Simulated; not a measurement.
# ThF2 (CdCl2 type): a single-point run

The task is a single-point run on ThF2 (CdCl2 type). The structure is shown as the input types it.

Program: an electronic-structure code. Level of theory: DFT PBEsol, scalar-relativistic, plane waves, PAW. These are calculated values, not measurements.

## (1) Starting point

It takes space group R-3m (No. 166, trigonal). The conventional cell has a = 6.292 Å, b = 6.292 Å, c = 31.333 Å, α = 90.00°, β = 90.00°, γ = 120.00°.

Coordinates:

```cif
data_structure
_symmetry_space_group_name_H-M 'R-3m:H'
_symmetry_Int_Tables_number 166
_cell_length_a 6.2925
_cell_length_b 6.2925
_cell_length_c 31.3332
_cell_angle_alpha 90.000
_cell_angle_beta 90.000
_cell_angle_gamma 120.000
_cell_volume 1074.44
loop_
_atom_site_label
_atom_site_type_symbol
_atom_site_symmetry_multiplicity
_atom_site_Wyckoff_symbol
_atom_site_fract_x
_atom_site_fract_y
_atom_site_fract_z
_atom_site_occupancy
Th1 Th 3 a 0.00000 0.00000 0.00000 1
F1 F 6 c 0.33333 0.66667 0.90549 1
```

## (2) Input and run

input.yaml reads:

```yaml
crystal:
  lattice:
    - [3.14624696, 1.81648653, 10.44440597]
    - [-3.14624696, 1.81648653, 10.44440597]
    - [0.0, -3.63297306, 10.44440597]
  atoms:
    - { symbol: Th, position: [0.0, 0.0, 0.0] }
    - { symbol: F, position: [0.2388207895, 0.2388207895, 0.2388207895] }
    - { symbol: F, position: [0.7611792105, 0.7611792105, 0.7611792105] }
basis:
  ecutwfc: 420
  ecutrho_ratio: 4
kpoints:
  mp_grid: { grid: [12, 12, 12] }
hamiltonian:
  xc: pbesol
scf:
  occupations: { method: gaussian, width: 0.05 }
  max_iter: 80
output:
  forces: true
  stress: true
```

Started as:

```bash
$ dft run input.yaml --threads 4 --pin off --max-ram 4096MiB --backend cpu --events-out ev --progress --plain --runs-dir out
```

**Question.** How will this run end, and is anything wrong with its input?

The run converged and reported no error. That alone doesn't make the input a sound one.

Lengths in bohr were typed where ångström are read, so every distance is 1.89 times too long and the bonds are broken. The shortest distance in the input is 4.69 Å, between atoms 1 (Th) and 2 (F).

What to do: convert the lengths to the unit that the input reads.

Of two timed runs behind this (inputs of 3 atoms), the shorter needed 12 s of wall time and the longer 37 s, on 4 threads of Arm Neoverse V1. Among them: PBEsol single point, 12 s. The hosts were shared, and the program was a development build.
